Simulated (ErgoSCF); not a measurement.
**C8H18 (SMILES CC(C)C(C)C(C)C): a first try and a second**

Wanted: a single-point energy of C8H18, UKT2/pcseg-0.

The calculation is run with ErgoSCF 3.8.

## Step 1: Starting point

The species is C8H18 (26 atoms), typed as a singlet with charge 0. As SMILES, `CC(C)C(C)C(C)C`. Geometry: relaxed at PBE0-D4/def2-TZVP.

Some bond lengths: C1–C2 1.525 Å, C2–C3 1.524 Å, C2–C4 1.546 Å, C4–C5 1.523 Å, C4–C6 1.540 Å, C6–C7 1.523 Å, C6–C8 1.523 Å, C1–H9 1.093 Å, C1–H10 1.093 Å, C1–H11 1.090 Å, C2–H12 1.098 Å, C3–H13 1.093 Å, C3–H14 1.095 Å, C3–H15 1.093 Å, C4–H16 1.098 Å, C5–H17 1.092 Å. Some angles: C1–C2–C3 109.3°, C1–C2–C4 114.9°, C3–C2–C4 110.6°, C2–C4–C5 112.8°, C2–C4–C6 113.0°, C5–C4–C6 113.6°, C4–C6–C7 111.6°, C4–C6–C8 115.0°, C7–C6–C8 110.2°, C1–C2–H12 107.7°.

## Step 2: Try one

molecule.xyz

```xyz
26
C8H18
C     -0.891000    -1.695000     1.070300
C     -0.771300    -0.175300     1.122500
C     -0.589200     0.266200     2.569700
C      0.341200     0.420000     0.229500
C      1.597000    -0.441800     0.199200
C     -0.162400     0.824600    -1.168800
C      0.898900     1.592300    -1.946700
C     -0.705300    -0.321200    -2.012700
H     -1.773600    -2.021400     1.626600
H     -0.023000    -2.173900     1.531200
H     -0.978600    -2.080400     0.054000
H     -1.721500     0.246700     0.769100
H     -1.372700    -0.145300     3.211800
H      0.371800    -0.078000     2.965200
H     -0.615800     1.355000     2.660800
H      0.626600     1.368900     0.703400
H      1.443700    -1.377500    -0.343100
H      1.917200    -0.701000     1.211400
H      2.427100     0.085000    -0.274400
H     -0.996400     1.516800    -0.990400
H      1.329200     2.399600    -1.347300
H      0.470900     2.036100    -2.849200
H      1.716000     0.938500    -2.263300
H     -1.580100    -0.788300    -1.557600
H     -1.007300     0.046200    -2.997100
H      0.048700    -1.096800    -2.174100
```

The basis set pcseg-0 is read from a file made from the Basis Set Exchange's data (not shown).

Run with:

```sh
ergo -m molecule.xyz -e 'set_nthreads(1)' -e 'scf.gap_expected_lower_bound = 0.3' -e 'scf.output_mulliken_pop = 1' -e 'tmpdir = "."' -e 'J_K.threshold_2el_J = 1e-08' -e 'scf.force_unrestricted = 1' -e 'scf.starting_guess_disturbance = 0.02' -e 'scf.max_number_of_iterations = 80' -e 'scf.error_maxabs_for_diis = 0.05' -e 'XC.type = "Turbo"' -e 'spin_polarization = 0' -e 'basis = "pcseg-0"' -e 'run "KT2"'
```

What it wrote:

```text
INMA ERGO version 3.8
[... 6 lines left out ...]
INMA  error_maxabs_for_diis := 0.05
[... 40 lines left out ...]
INDE PURIFICATION CONVERGED after 42 iterations
[... 38 lines left out ...]
INSC nuclearEnergy, energy_2el, energy = 423.014611, 516.128903, -320.329792
[... 38 lines left out ...]
INDE PURIFICATION CONVERGED after 26 iterations
[... 38 lines left out ...]
INDE PURIFICATION CONVERGED after 24 iterations
[... 41 lines left out ...]
INSC nuclearEnergy, energy_2el, energy = 423.014611, 516.698092, -320.393492
[... 41 lines left out ...]
INDE PURIFICATION CONVERGED after 24 iterations
[... 44 lines left out ...]
INDE PURIFICATION CONVERGED after 24 iterations
[... 31 lines left out ...]
INSC SCF: dipole_moment_z [atomic units] =      -0.00912374
[... 54 lines left out ...]
INSC Sum of Mulliken atomic spin densities:      -0.0000000
```

Run time: 5.7 min. Hardware: 1 thread of Arm Neoverse N1, shared host; peak memory 0.26 GiB.

## Step 3: Diagnosis

The run stopped without converging.

The sound input differs in these keys, not all of which need be the cause: threshold j default in place of 1e-08; gap bound default in place of 0.3; diis start error default in place of 0.05. The log names no cause, so these settings are changed for another try.

## Step 4: Second attempt

mol.xyz

```xyz
26
C8H18
C     -0.891000    -1.695000     1.070300
C     -0.771300    -0.175300     1.122500
C     -0.589200     0.266200     2.569700
C      0.341200     0.420000     0.229500
C      1.597000    -0.441800     0.199200
C     -0.162400     0.824600    -1.168800
C      0.898900     1.592300    -1.946700
C     -0.705300    -0.321200    -2.012700
H     -1.773600    -2.021400     1.626600
H     -0.023000    -2.173900     1.531200
H     -0.978600    -2.080400     0.054000
H     -1.721500     0.246700     0.769100
H     -1.372700    -0.145300     3.211800
H      0.371800    -0.078000     2.965200
H     -0.615800     1.355000     2.660800
H      0.626600     1.368900     0.703400
H      1.443700    -1.377500    -0.343100
H      1.917200    -0.701000     1.211400
H      2.427100     0.085000    -0.274400
H     -0.996400     1.516800    -0.990400
H      1.329200     2.399600    -1.347300
H      0.470900     2.036100    -2.849200
H      1.716000     0.938500    -2.263300
H     -1.580100    -0.788300    -1.557600
H     -1.007300     0.046200    -2.997100
H      0.048700    -1.096800    -2.174100
```

The basis set pcseg-0 is read from a file made from the Basis Set Exchange's data (not shown).

Run with:

```sh
ergo -m mol.xyz -e 'set_nthreads("env")' -e 'scf.starting_guess_disturbance = 0.02' -e 'XC.type = "Turbo"' -e 'scf.force_unrestricted = 1' -e 'scf.output_mulliken_pop = 1' -e 'basis = "pcseg-0"' -e 'tmpdir = "."' -e 'scf.max_number_of_iterations = 80' -e 'run "KT2"'
```

What it wrote:

```text
INMA ERGO version 3.8
[... 32 lines left out ...]
INDE PURIFICATION CONVERGED after 35 iterations
[... 34 lines left out ...]
INSC nuclearEnergy, energy_2el, energy = 423.014611, 527.117131, -319.664960
[... 35 lines left out ...]
INDE PURIFICATION CONVERGED after 25 iterations
[... 31 lines left out ...]
INDE PURIFICATION CONVERGED after 25 iterations
[... 33 lines left out ...]
INSC nuclearEnergy, energy_2el, energy = 423.014611, 516.695469, -320.393491
[... 32 lines left out ...]
INDE PURIFICATION CONVERGED after 24 iterations
[... 30 lines left out ...]
INDE PURIFICATION CONVERGED after 24 iterations
[... 15 lines left out ...]
INSC SCF: dipole_moment_z [atomic units] =      -0.00912698
[... 54 lines left out ...]
INSC Sum of Mulliken atomic spin densities:       0.0000000
```

Wall time 80 s (1 thread of Arm Neoverse N1, shared host); peak memory 0.26 GiB.

## Step 5: What came out

Level: UKT2/pcseg-0.

```
     quantity          value
 total energy  -320.39349 Eh
dipole moment         0.09 D
```
